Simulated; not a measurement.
# BeB2N: a trial structure relaxed, part 3 of 3

The task: take a trial cell of BeB2N to zero force and stress.

DFT PBE, scalar-relativistic, plane waves, PAW. The steps go on from the part before.

**5. Spin check on a coarse mesh**

The input, input.yaml:

```yaml
crystal:
  lattice:
    - [1.2574895679, 0.7260119405, 5.3742270768]
    - [-1.2574895679, 0.7260119405, 5.3742270768]
    - [0.0, -1.452023881, 5.3742270768]
  atoms:
    - { symbol: Be, position: [0.1178398073, 0.1178398073, 0.1178398073] }
    - { symbol: B, position: [0.6508478964, 0.6508478964, 0.6508478964] }
    - { symbol: B, position: [0.5395393818, 0.5395393818, 0.5395393818] }
    - { symbol: "N", position: [0.0151509545, 0.0151509545, 0.0151509545], spin: 1.0 }
basis:
  ecutwfc: 420
kpoints:
  mp_grid: { grid: [6, 6, 6] }
hamiltonian:
  xc: pbe
scf:
  occupations: { method: gaussian, width: 0.1 }
  lower_state_search: "off"
output:
  forces: true
  stress: true
  eigenvalues: true
  populations: true
magnetization:
  spin_polarized: true
```

Run with:

```bash
> dft run input.yaml --threads 1 --pin off --max-ram 2560MiB --backend cpu --events-out ev --progress --plain --runs-dir out
```

Standard output (excerpt; [...] marks lines left out):

```text
[...]
SCF converged after 17 iterations
Magnetization: 0.0000 μB (6.5000 up, 6.5000 down)
Absolute magnetization: 0.0000 μB (∫|ρ↑−ρ↓|, with the PAW one-centre terms)
Spin contamination: 0.0000 ħ² per cell (⟨S²⟩ above its minimum at these occupations)
[...]
  P = ⅓ Tr σ = 0.0367 GPa (0.367 kbar)
--- Band table (eV; the first three rows and the last of 64) ---
  k-point 0 ↑: bands = ["-10.1185", "-2.4951", "-0.3714", "7.5870", "7.5870", "7.6748", "12.5960", "16.6255", "16.6255", "19.1058", "19.1058"]
[...]
--- Löwdin populations: 4 sites ---
  site symbol       q [e]    m [muB]
     0     Be      0.5375    -0.0000
     1      B      2.8520     0.0000
     2      B      3.7362     0.0000
     3      N      5.5607    -0.0000
  spilling = 0.024118 (of n_electrons = 13.000000)
```

It took 10 s on 1 thread of Arm Neoverse N1, shared host; peak memory 0.28 GiB.

Site by site:

| atom | Löwdin electrons |
| --- | --- |
| Be1 | 0.54 |
| B2 | 2.85 |
| B3 | 3.74 |
| N4 | 5.56 |

The Löwdin counts miss 0.31 of the 13 electrons, which the atomic orbitals do not span, so they are no charges.

The same cell is solved with trial moments on N. The largest site moment that stays is 0.00 μB and the cell's total 0.00 μB. The workflow keeps spin only above 0.25 μB on a site, so the next run goes without spin.

**6. Full relaxation**

The end of the coarse run is made exact in the group found at a tolerance of 0.06 Å and reduced to its primitive cell.

The input, input.yaml:

```yaml
crystal:
  lattice:
    - [1.2574895679, 0.7260119405, 5.3742270768]
    - [-1.2574895679, 0.7260119405, 5.3742270768]
    - [0.0, -1.452023881, 5.3742270768]
  atoms:
    - { symbol: Be, position: [0.1178398073, 0.1178398073, 0.1178398073] }
    - { symbol: B, position: [0.6508478964, 0.6508478964, 0.6508478964] }
    - { symbol: B, position: [0.5395393818, 0.5395393818, 0.5395393818] }
    - { symbol: "N", position: [0.0151509545, 0.0151509545, 0.0151509545] }
basis:
  ecutwfc: 420
kpoints:
  mp_grid: { grid: [24, 24, 24] }
hamiltonian:
  xc: pbe
scf:
  occupations: { method: gaussian, width: 0.1 }
output:
  forces: true
  stress: true
  eigenvalues: true
  write_density: true
  write_potential: true
  elf: true
  volumetric_format: npy
relax:
  adjacent_minimum: "off"
  f_tol: 0.01
  max_steps: 80
  cell: { stress_tol: 0.05 }
```

Run with:

```bash
> dft run input.yaml --threads 1 --pin off --max-ram 2560MiB --backend cpu --events-out ev --progress --plain --runs-dir out
```

Standard output:

```text
Warning: RAYON_NUM_THREADS=1 ignored (pool sized by the plan → 1); use --threads N
basis.fft_grid_basis auto: the FFT boxes are laid along the combinations [[1, -1, 0], [0, 1, 0], [0, -1, 1]] of the cell's own vectors, 2.515, 5.567 and 2.515 Å long. The dense box has 18×40×18 points. Along the cell's own vectors, as sized, it would have 40×40×40, 4.94 times as many. Of the 6 symmetry operations that the crystal satisfies within crystal.symmetry.tolerance (time reversal apart; of a slab, those that keep its plane) the dense box along the cell's own vectors carries 6, and the one as laid loses 4 of those. basis.fft_grid_basis: typed keeps the cell's own vectors: state it where this run's energies or levels are differenced outside the engine with another run's, or held beside a run that keeps those vectors. Those combinations have planes normal to reciprocal vector 3, as the cell's own vectors have. Each planar average written beside output.write_density, output.write_potential has a row for each plane of the box: 18. The volumetric files lie along those combinations, not along the cell's own vectors: a cube or XSF file states them, and fields.json those of NumPy files.
[... 10 set-up lines as earlier in the session ...]
Crystal: 4 atoms, lattice volume = 29.438 Å³
Basis set: ecut = 420 eV, 563 PW (Γ), FFT grids on a1−a2, a2, −a2+a3, exchange–correlation on 36×80×36 points (8 copies of the dense FFT grid, shifted against one another)
Bands: 11, of which v1, the nominal top of the filled ones, is band 7 counted from 1 (6 counted from 0)
[... 1 set-up line as earlier in the session ...]
Space group: R3m (ITA 160), of the structure as read, at distance tolerance 3.1e-5 Å
k-points: 1313 of 13824 (time reversal used)
[... 10 set-up lines as earlier in the session ...]
SCF iter   1: F=—  HF=-789.028582 eV  |F-HF|=—  |Δ(HF+E_count)|=         —  Δρ=9.70e-3  dr2=1.11e-1  ethr=1.77e-3  ⟨swp⟩=5.1  Hψ=94288  notcnv=0
preconditioner: auto → none  [metal: Δε(μ)=0.014 eV  Ē_g=13.244 eV  σ=0.100 eV  W_gap=0.08  n_scr=4 (ndim 8)  ℏωp=24.7 eV  f_vac=0.000  D(μ)=0.39/eV (n_scr^D=2)  sad-step TF]
SCF iter   2: F=—  HF=-789.020041 eV  |F-HF|=—  |Δ(HF+E_count)|=   8.54e-3  Δρ=7.29e-3  dr2=7.47e-2  ethr=8.50e-4  ⟨swp⟩=1.0  Hψ=24947  notcnv=0  defer=1
SCF iter   3: F=—  HF=-789.002032 eV  |F-HF|=—  |Δ(HF+E_count)|=   1.80e-2  Δρ=2.46e-3  dr2=7.73e-3  ethr=5.75e-4  ⟨swp⟩=2.2  Hψ=20564  notcnv=0  defer=1
SCF iter   4: F=—  HF=-789.000242 eV  |F-HF|=—  |Δ(HF+E_count)|=   1.79e-3  Δρ=1.07e-3  dr2=8.29e-4  ethr=5.94e-5  ⟨swp⟩=1.3  Hψ=22607  notcnv=0  defer=229
SCF iter   5: F=—  HF=-789.000063 eV  |F-HF|=—  |Δ(HF+E_count)|=   1.79e-4  Δρ=2.30e-4  dr2=5.65e-6  ethr=6.37e-6  ⟨swp⟩=2.1  Hψ=19806  notcnv=0  defer=345
SCF iter   6: F=—  HF=-789.000098 eV  |F-HF|=—  |Δ(HF+E_count)|=   3.49e-5  Δρ=6.37e-5  dr2=4.71e-7  ethr=4.35e-8  ⟨swp⟩=2.5  Hψ=21597  notcnv=0  defer=597
SCF iter   7: F=-789.000098 eV  HF=-789.000098 eV  |F-HF|=1.24e-8  |Δ(HF+E_count)|=   1.22e-7  Δρ=5.38e-6  dr2=1.67e-8  ethr=7.69e-10  ⟨swp⟩=10.4  Hψ=96310  notcnv=0
SCF 1 converged in 7 iterations: F = -789.000098 eV  dr2 = 1.67e-8
relax step   1: F+E_penalty+E_count = -789.00009815 eV  Δ(F+E_penalty+E_count) = +0.000e0 eV  max|allowed force component| = 1.964e-1 eV/Å  Δτ_max = 0.0000 Å  P = +0.632 GPa  Ω = 29.438 Å³  (7 SCF iters, dr2 threshold 1.00e-7 eV, accepted)
Crystal: 4 atoms, lattice volume = 29.493 Å³
[... 2 set-up lines as earlier in the session ...]
iter 1 solved again at ethr=7.10e-6 eV; its pass at ethr=3.10e-3 eV (dr2=9.24e-4 eV) is discarded
SCF iter   1: F=—  HF=-789.001635 eV  |F-HF|=—  |Δ(HF+E_count)|=         —  Δρ=1.20e-3  dr2=9.17e-4  ethr=7.10e-6  ⟨swp⟩=1.0  Hψ=96887  notcnv=0
preconditioner: auto → none  [metal: Δε(μ)=0.003 eV  Ē_g=13.072 eV  σ=0.100 eV  W_gap=0.02  n_scr=4 (ndim 8)  ℏωp=24.7 eV  f_vac=0.000  D(μ)=0.70/eV (n_scr^D=2)]
SCF iter   2: F=—  HF=-789.001417 eV  |F-HF|=—  |Δ(HF+E_count)|=   2.18e-4  Δρ=2.72e-4  dr2=3.51e-5  ethr=7.05e-6  ⟨swp⟩=2.0  Hψ=16225  notcnv=0
SCF iter   3: F=—  HF=-789.001443 eV  |F-HF|=—  |Δ(HF+E_count)|=   2.67e-5  Δρ=1.28e-4  dr2=4.37e-6  ethr=2.70e-7  ⟨swp⟩=2.1  Hψ=19355  notcnv=0
iter 4 did not close the SCF: its close was put off for the readings that it lacked (scf_convergence_deferred on its scf_iter line)
SCF iter   4: F=-789.001443 eV  HF=-789.001443 eV  |F-HF|=4.98e-8  |Δ(HF+E_count)|=   5.32e-7  Δρ=5.95e-5  dr2=3.68e-7  ethr=3.36e-8  ⟨swp⟩=2.0  Hψ=19307  notcnv=0
iter 5 did not close the SCF: its close was put off for the readings that it lacked (scf_convergence_deferred on its scf_iter line)
SCF iter   5: F=-789.001443 eV  HF=-789.001443 eV  |F-HF|=2.30e-9  |Δ(HF+E_count)|=   7.79e-8  Δρ=7.86e-6  dr2=5.23e-9  ethr=2.83e-9  ⟨swp⟩=2.1  Hψ=18995  notcnv=0
SCF iter   6: F=-789.001443 eV  HF=-789.001443 eV  |F-HF|=1.33e-11  |Δ(HF+E_count)|=   3.18e-9  Δρ=1.31e-6  dr2=2.16e-10  ethr=4.02e-11  ⟨swp⟩=4.4  Hψ=71192  notcnv=0
SCF 2 converged in 6 iterations: F = -789.001443 eV  dr2 = 2.16e-10
relax step   2: F+E_penalty+E_count = -789.00144293 eV  Δ(F+E_penalty+E_count) = -1.345e-3 eV  max|allowed force component| = 1.227e-1 eV/Å  Δτ_max = 0.0047 Å  P = +0.316 GPa  Ω = 29.493 Å³  energy of the carried Pulay correction = -1.593e-4 eV  (6 SCF iters, dr2 threshold 4.00e-7 eV, accepted)
Crystal: 4 atoms, lattice volume = 29.554 Å³
iter 1 solved again at ethr=1.01e-5 eV; its pass at ethr=3.10e-3 eV (dr2=1.32e-3 eV) is discarded
SCF iter   1: F=—  HF=-789.002416 eV  |F-HF|=—  |Δ(HF+E_count)|=         —  Δρ=1.68e-3  dr2=1.32e-3  ethr=1.01e-5  ⟨swp⟩=1.0  Hψ=96867  notcnv=0
preconditioner: auto → none  [metal: Δε(μ)=0.004 eV  Ē_g=13.044 eV  σ=0.100 eV  W_gap=0.02  n_scr=4 (ndim 8)  ℏωp=24.6 eV  f_vac=0.000  D(μ)=0.60/eV (n_scr^D=2)]
SCF iter   2: F=—  HF=-789.002053 eV  |F-HF|=—  |Δ(HF+E_count)|=   3.63e-4  Δρ=3.72e-4  dr2=3.57e-5  ethr=1.01e-5  ⟨swp⟩=1.9  Hψ=16279  notcnv=0
SCF iter   3: F=—  HF=-789.002080 eV  |F-HF|=—  |Δ(HF+E_count)|=   2.68e-5  Δρ=1.51e-4  dr2=6.13e-6  ethr=2.74e-7  ⟨swp⟩=2.2  Hψ=19833  notcnv=0
SCF iter   4: F=—  HF=-789.002079 eV  |F-HF|=—  |Δ(HF+E_count)|=   7.79e-7  Δρ=6.45e-5  dr2=5.99e-7  ethr=4.72e-8  ⟨swp⟩=2.1  Hψ=19166  notcnv=0
iter 5 did not close the SCF: its close was put off for the readings that it lacked (scf_convergence_deferred on its scf_iter line)
SCF iter   5: F=-789.002079 eV  HF=-789.002079 eV  |F-HF|=2.69e-9  |Δ(HF+E_count)|=   3.09e-8  Δρ=1.02e-5  dr2=1.16e-8  ethr=4.61e-9  ⟨swp⟩=1.9  Hψ=18530  notcnv=0
SCF iter   6: F=-789.002079 eV  HF=-789.002079 eV  |F-HF|=1.14e-10  |Δ(HF+E_count)|=   4.50e-9  Δρ=1.54e-6  dr2=2.45e-10  ethr=8.94e-11  ⟨swp⟩=4.6  Hψ=69801  notcnv=0
the search or the solves at the SCF's close seem to have found levels that the self-consistency loop had missed (the run counts 1). By its estimate they hold under 1e-12 electrons; where the run keeps them, the occupations were computed again with them
SCF 3 converged in 6 iterations: F = -789.002079 eV  dr2 = 2.45e-10
relax step   3: F+E_penalty+E_count = -789.00207918 eV  Δ(F+E_penalty+E_count) = -6.363e-4 eV  max|allowed force component| = 2.445e-2 eV/Å  Δτ_max = 0.0051 Å  P = -0.030 GPa  Ω = 29.554 Å³  energy of the carried Pulay correction = -3.389e-4 eV  (6 SCF iters, dr2 threshold 4.00e-7 eV, accepted)
Crystal: 4 atoms, lattice volume = 29.551 Å³
iter 1 solved again at ethr=1.29e-7 eV; its pass at ethr=3.10e-3 eV (dr2=1.68e-5 eV) is discarded
SCF iter   1: F=—  HF=-789.002078 eV  |F-HF|=—  |Δ(HF+E_count)|=         —  Δρ=2.20e-4  dr2=1.71e-5  ethr=1.29e-7  ⟨swp⟩=1.1  Hψ=97716  notcnv=0
preconditioner: auto → none  [metal: Δε(μ)=0.004 eV  Ē_g=13.029 eV  σ=0.100 eV  W_gap=0.02  n_scr=4 (ndim 8)  ℏωp=24.6 eV  f_vac=0.000  D(μ)=0.67/eV (n_scr^D=2)]
SCF iter   2: F=—  HF=-789.002107 eV  |F-HF|=—  |Δ(HF+E_count)|=   2.99e-5  Δρ=6.80e-5  dr2=1.73e-6  ethr=1.29e-7  ⟨swp⟩=2.5  Hψ=20023  notcnv=0
SCF iter   3: F=—  HF=-789.002107 eV  |F-HF|=—  |Δ(HF+E_count)|=   3.10e-7  Δρ=3.60e-5  dr2=2.98e-7  ethr=1.33e-8  ⟨swp⟩=2.4  Hψ=20247  notcnv=0
iter 4 did not close the SCF: its close was put off for the readings that it lacked (scf_convergence_deferred on its scf_iter line)
SCF iter   4: F=-789.002107 eV  HF=-789.002107 eV  |F-HF|=6.78e-11  |Δ(HF+E_count)|=   4.01e-8  Δρ=4.89e-6  dr2=4.19e-9  ethr=2.29e-9  ⟨swp⟩=2.0  Hψ=17669  notcnv=0
iter 5 did not close the SCF: its close was put off for the readings that it lacked (scf_convergence_deferred on its scf_iter line)
SCF iter   5: F=-789.002107 eV  HF=-789.002107 eV  |F-HF|=8.61e-11  |Δ(HF+E_count)|=  8.48e-10  Δρ=1.26e-6  dr2=1.96e-10  ethr=3.23e-11  ⟨swp⟩=2.3  Hψ=22283  notcnv=0
SCF iter   6: F=-789.002107 eV  HF=-789.002107 eV  |F-HF|=1.14e-13  |Δ(HF+E_count)|=  1.03e-10  Δρ=1.99e-7  dr2=5.90e-12  ethr=1.51e-12  ⟨swp⟩=3.6  Hψ=60790  notcnv=0
SCF 4 converged in 6 iterations: F = -789.002107 eV  dr2 = 5.90e-12
relax step   4: F+E_penalty+E_count = -789.00210709 eV  Δ(F+E_penalty+E_count) = -2.792e-5 eV  max|allowed force component| = 2.322e-3 eV/Å  Δτ_max = 0.0009 Å  P = -0.014 GPa  Ω = 29.551 Å³  energy of the carried Pulay correction = -3.306e-4 eV  (6 SCF iters, accepted)
Initial wavefunctions: pseudopotential atomic-orbital guess (no wavefunctions were taken with the density)
iter 1 solved again at ethr=3.29e-7 eV; its pass at ethr=3.10e-3 eV (dr2=4.28e-5 eV) is discarded
SCF iter   1: F=—  HF=-789.002414 eV  |F-HF|=—  |Δ(HF+E_count)|=         —  Δρ=2.03e-5  dr2=1.73e-8  ethr=3.29e-7  ⟨swp⟩=2.7  Hψ=129996  notcnv=0
eigensolver tolerance schedule: the retry pair's looser diagonalisation over-reported the residual by 2479.23 of it (diagonalisation noise at 0.36 of the residual, at the tolerance the schedule requests for it); recorded, not acted on — ethr = c·dr2/N_el stays at c = 1.0e-1
preconditioner: auto → none  [metal: Δε(μ)=0.003 eV  Ē_g=13.029 eV  σ=0.100 eV  W_gap=0.02  n_scr=4 (ndim 8)  ℏωp=24.6 eV  f_vac=0.000  D(μ)=0.67/eV (n_scr^D=2)]
SCF iter   2: F=—  HF=-789.002448 eV  |F-HF|=—  |Δ(HF+E_count)|=   3.36e-5  Δρ=9.86e-6  dr2=3.39e-9  ethr=1.33e-10  ⟨swp⟩=2.2  Hψ=23876  notcnv=0
SCF iter   3: F=—  HF=-789.002448 eV  |F-HF|=—  |Δ(HF+E_count)|=   1.26e-8  Δρ=1.57e-6  dr2=2.00e-10  ethr=2.60e-11  ⟨swp⟩=2.0  Hψ=22828  notcnv=0
iter 4 did not close the SCF: its close was put off for the readings that it lacked (scf_convergence_deferred on its scf_iter line)
SCF iter   4: F=-789.002448 eV  HF=-789.002448 eV  |F-HF|=2.32e-11  |Δ(HF+E_count)|=  2.93e-10  Δρ=2.92e-7  dr2=3.80e-11  ethr=1.54e-12  ⟨swp⟩=2.0  Hψ=22964  notcnv=0
iter 5 did not close the SCF: its close was put off for the readings that it lacked (scf_convergence_deferred on its scf_iter line)
SCF iter   5: F=-789.002448 eV  HF=-789.002448 eV  |F-HF|=1.14e-13  |Δ(HF+E_count)|=  2.05e-12  Δρ=1.34e-7  dr2=3.24e-12  ethr=1.00e-12  ⟨swp⟩=1.0  Hψ=14447  notcnv=0
SCF iter   6: F=-789.002448 eV  HF=-789.002448 eV  |F-HF|=1.14e-13  |Δ(HF+E_count)|=  9.09e-13  Δρ=3.41e-8  dr2=1.94e-13  ethr=1.00e-12  ⟨swp⟩=3.9  Hψ=54145  notcnv=0
SCF 5 converged in 6 iterations: F = -789.002448 eV  dr2 = 1.94e-13
relax step   5: F+E_penalty+E_count = -789.00244802 eV  Δ(F+E_penalty+E_count) = -3.409e-4 eV  max|allowed force component| = 2.343e-3 eV/Å  Δτ_max = 0.0000 Å  P = +0.005 GPa  Ω = 29.551 Å³  stress off target by 8.44e-3 GPa  SCF on the basis re-selected at this cell (its energy is not comparable with the rows above)  (6 SCF iters)
basis re-selected at this cell: Δ(F+E_penalty+E_count) = -3.409e-4 eV, ΔP = +0.020 GPa vs the last step (what re-selecting the basis moved, of the pressure what is left beyond the Pulay correction that the steps carried, after the strain that the cell walked since its last selection, with what the two solves' SCF thresholds leave and, on support functions, any second-order correction that the steps lacked; it is no measure of the basis error at this ecutwfc). This SCF's stress stands 8.44e-3 GPa from its target on what of the cell is left free (relax.cell.stress_tol is 5.00e-2 GPa) and its largest allowed force component is 2.34e-3 eV/Å (relax.f_tol is 1.00e-2 eV/Å): within both
SCF converged after 6 iterations
Free energy (F): -789.002448 eV
Harris-Foulkes:  -789.002448 eV  (|F-HF|=1.14e-13)
Internal energy: -788.999113 eV  (E = F + TS)
E sigma→0 (E₀):  -789.000781 eV
Entropy (-TS):   -0.003335 eV (-0.834 meV/atom)
Fermi energy:    7.989907 eV
--- Per-component energies (eV) ---
  E_band       = 24.894825
  E_kinetic    = 248.395257
  E_local      = -358.388093  (includes V_loc(G=0)·N_el)
  E_nonlocal   = 74.832018
  E_hartree    = 129.521679
  E_xc         = -143.333115
  E_vxc        = -172.497372  (∫ρ·V_xc dr)
  E_paw        = -344.537545  (= ΣΔE_a)
  E_vpaw       = -26.490437  (= ΣTr[D̂ρ^β])
  E_aug_tail   = 0.000095  (compensation charges beyond the density's cutoff)
  E_ewald      = -395.489409
  E_smearing   = -0.003335  (= −TS)
  E_closure    = 0.000000  (closes the sum)
  Σ components = -789.002448   (vs F -789.002448, Δ=0.00e0)
--- Forces (eV/Å), atoms counted from 1 ---
  atom   1  Be     0.00000000    -0.00000000    -0.00101139
  atom   2  B     -0.00000000     0.00000000     0.00050125
  atom   3  B     -0.00000000     0.00000000    -0.00183226
  atom   4  N     -0.00000000     0.00000000     0.00234270
  max |Σ_I F_I| component: 3.02e-7 eV/Å
--- Stress (GPa, compression-positive) ---
        0.008436      -0.000000       0.000000
       -0.000000       0.008436       0.000000
        0.000000       0.000000      -0.000377
  P = ⅓ Tr σ = 0.0055 GPa (0.055 kbar)
--- Band table (eV; the first three rows and the last of 1313) ---
  k-point 0: bands = ["-10.0631", "-2.5469", "-0.3819", "7.6033", "7.6457", "7.6457", "12.5448", "16.5385", "16.5385", "19.0978", "19.0978"]
  k-point 1: bands = ["-10.0264", "-2.5054", "-0.3376", "7.4317", "7.5808", "7.6551", "12.5588", "16.3509", "16.4580", "19.0232", "19.1795"]
  k-point 2: bands = ["-9.9166", "-2.3809", "-0.2052", "6.9483", "7.3982", "7.6807", "12.5884", "15.8300", "16.2243", "18.8299", "19.4246"]
  k-point 1312: bands = ["-10.0401", "-3.2699", "1.6713", "4.6968", "7.6485", "7.6485", "15.7216", "16.3048", "16.3048", "19.5233", "19.5740"]
--- Relaxed structure (4 steps of the walk, 4 accepted, 1 SCFs on fresh bases) ---
  F+E_penalty+E_count = -789.00244802 eV   max|allowed force component| = 2.343e-3 eV/Å   (the final SCF, on the basis selected at the relaxed cell)
  cell:  # Å, volume = 29.5513 Å³
    - [1.258888082669684, 0.7268193734089541, 5.382842401668089]
    - [-1.258888082669684, 0.7268193734089541, 5.382842401668089]
    - [-1.1952407861204745e-19, -1.4536387468179082, 5.382842401668089]
  atoms:
    - { symbol: Be, position: [0.11729565431674077, 0.11729565431674077, 0.11729565431674077] }
    - { symbol: B, position: [0.6506339731822695, 0.6506339731822695, 0.6506339731822695] }
    - { symbol: B, position: [0.5400684422155728, 0.5400684422155728, 0.5400684422155728] }
    - { symbol: N, position: [0.015379970285417219, 0.015379970285417219, 0.015379970285417219] }
```

Wall time 9.5 min (1 thread of Arm Neoverse N1, shared host); peak memory 0.89 GiB.

Step by step:

| step | energy from step 1 (eV/cell) | largest force component (eV/Å) | pressure (GPa) | volume (Å³) |
| --- | --- | --- | --- | --- |
| 1 | 0.0000 | 0.1964 | 0.63 | 29.44 |
| 2 | -0.0013 | 0.1227 | 0.32 | 29.49 |
| 3 | -0.0020 | 0.0244 | -0.03 | 29.55 |
| 4 | -0.0020 | 0.0023 | -0.01 | 29.55 |
| 5 | -0.0023 | 0.0023 | 0.01 | 29.55 |

Step 1 is the start. Step 5 repeats the geometry before it on a plane-wave basis chosen anew for that cell, so its energy need not be comparable with the rows above.

Lengths and angles in the start's conventional setting:

|  | before | after | change |
| --- | --- | --- | --- |
| a (Å) | 2.515 | 2.518 | +0.1 % |
| b (Å) | 2.515 | 2.518 | +0.1 % |
| c (Å) | 16.123 | 16.149 | +0.2 % |
| volume (Å³/atom) | 7.36 | 7.39 | +0.4 % |
| shortest distance (Å) | 1.535 | 1.540 | +0.3 % |
| space group (0.01 Å) | R3m | R3m | same |

The run keeps the 6 symmetry operations of the start, so it could not have lowered the symmetry.

The maps below are laid out on this run's own conventional cell (a, b, c = 2.518, 2.518, 16.149 Å).

Density in a lattice plane of the grid's cell (edges 2.52 and 16.15 Å, at 0.000 of the third edge), which holds Be and B and N.

Values in e/Å³, 12 rows by 6 columns:
```
0.11 0.15 0.26 0.34 0.26 0.15
0.17 0.22 0.34 0.41 0.34 0.22
0.10 0.12 0.18 0.23 0.18 0.12
0.45 0.80 0.85 0.88 0.85 0.80
0.99 0.65 0.26 0.14 0.26 0.65
0.74 0.57 0.34 0.26 0.34 0.57
0.11 0.13 0.18 0.22 0.18 0.13
0.14 0.28 0.85 1.45 0.85 0.28
0.12 0.15 0.26 0.33 0.26 0.15
0.29 0.31 0.34 0.36 0.34 0.31
0.54 0.38 0.18 0.12 0.18 0.39
3.51 2.57 0.87 0.48 0.87 2.57
```
Columns run along the first of these edges and rows up along the second, over one cell in 6 and 12 even steps from the bottom left corner. Atoms in the plane (fractional): Be at (0.00, 0.12), B at (0.00, 0.65), B at (0.00, 0.54), N at (0.00, 0.02).

ELF in the same plane.

Values, 12 rows by 6 columns:
```
0.05 0.13 0.51 0.72 0.51 0.13
0.28 0.42 0.68 0.78 0.68 0.42
0.08 0.12 0.25 0.34 0.25 0.12
0.02 0.47 0.77 0.70 0.77 0.45
0.96 0.93 0.51 0.13 0.50 0.92
0.87 0.84 0.69 0.49 0.69 0.85
0.13 0.14 0.25 0.36 0.25 0.14
0.04 0.22 0.77 0.92 0.77 0.22
0.11 0.20 0.50 0.66 0.50 0.20
0.44 0.56 0.68 0.71 0.68 0.56
0.73 0.60 0.25 0.11 0.25 0.60
0.22 0.76 0.78 0.32 0.78 0.76
```
Columns run along the first of these edges and rows up along the second, over one cell in 6 and 12 even steps from the bottom left corner. Atoms in the plane (fractional): Be at (0.00, 0.12), B at (0.00, 0.65), B at (0.00, 0.54), N at (0.00, 0.02).

Both are smooth fields of the valence electrons: close to the nuclei they are not physical.

The highest ELF values outside the cores: 0.98 on the B–B line, 0.9 Å from B; 0.98 in the shell around B, 0.5 Å from B; 0.93 on the N–B line, 0.8 Å from N.

**7. Summary of results**

What follows sums up all 3 parts. Changes of volume or cell count from the first structure of part 1.

| quantity | value |
| --- | --- |
| symmetry at the end (tolerance 0.05 Å) | space group R3m (No. 160) |
| conventional cell | a = 2.518 Å, b = 2.518 Å, c = 16.149 Å, α = 90.00°, β = 90.00°, γ = 120.00° |
| volume | 7.39 Å³/atom |
| energy over the elements (uncorrected; H, N, O, F and Cl as molecules) | -0.10 eV/atom |
| gap on the mesh | none (metal) |

The space group R3m (No. 160) is kept, and the volume per atom shrinks by 9.2 % from the first guess. A negative formation energy is needed for stability but isn't enough; other structures and compounds were not set against it here. No finished test with a distortion of lower symmetry is shown, so the end may be a saddle point. A spin-polarised run here lost its starting moments, which speaks against magnetism, though one start doesn't rule it out. Other magnetic orders were not searched.
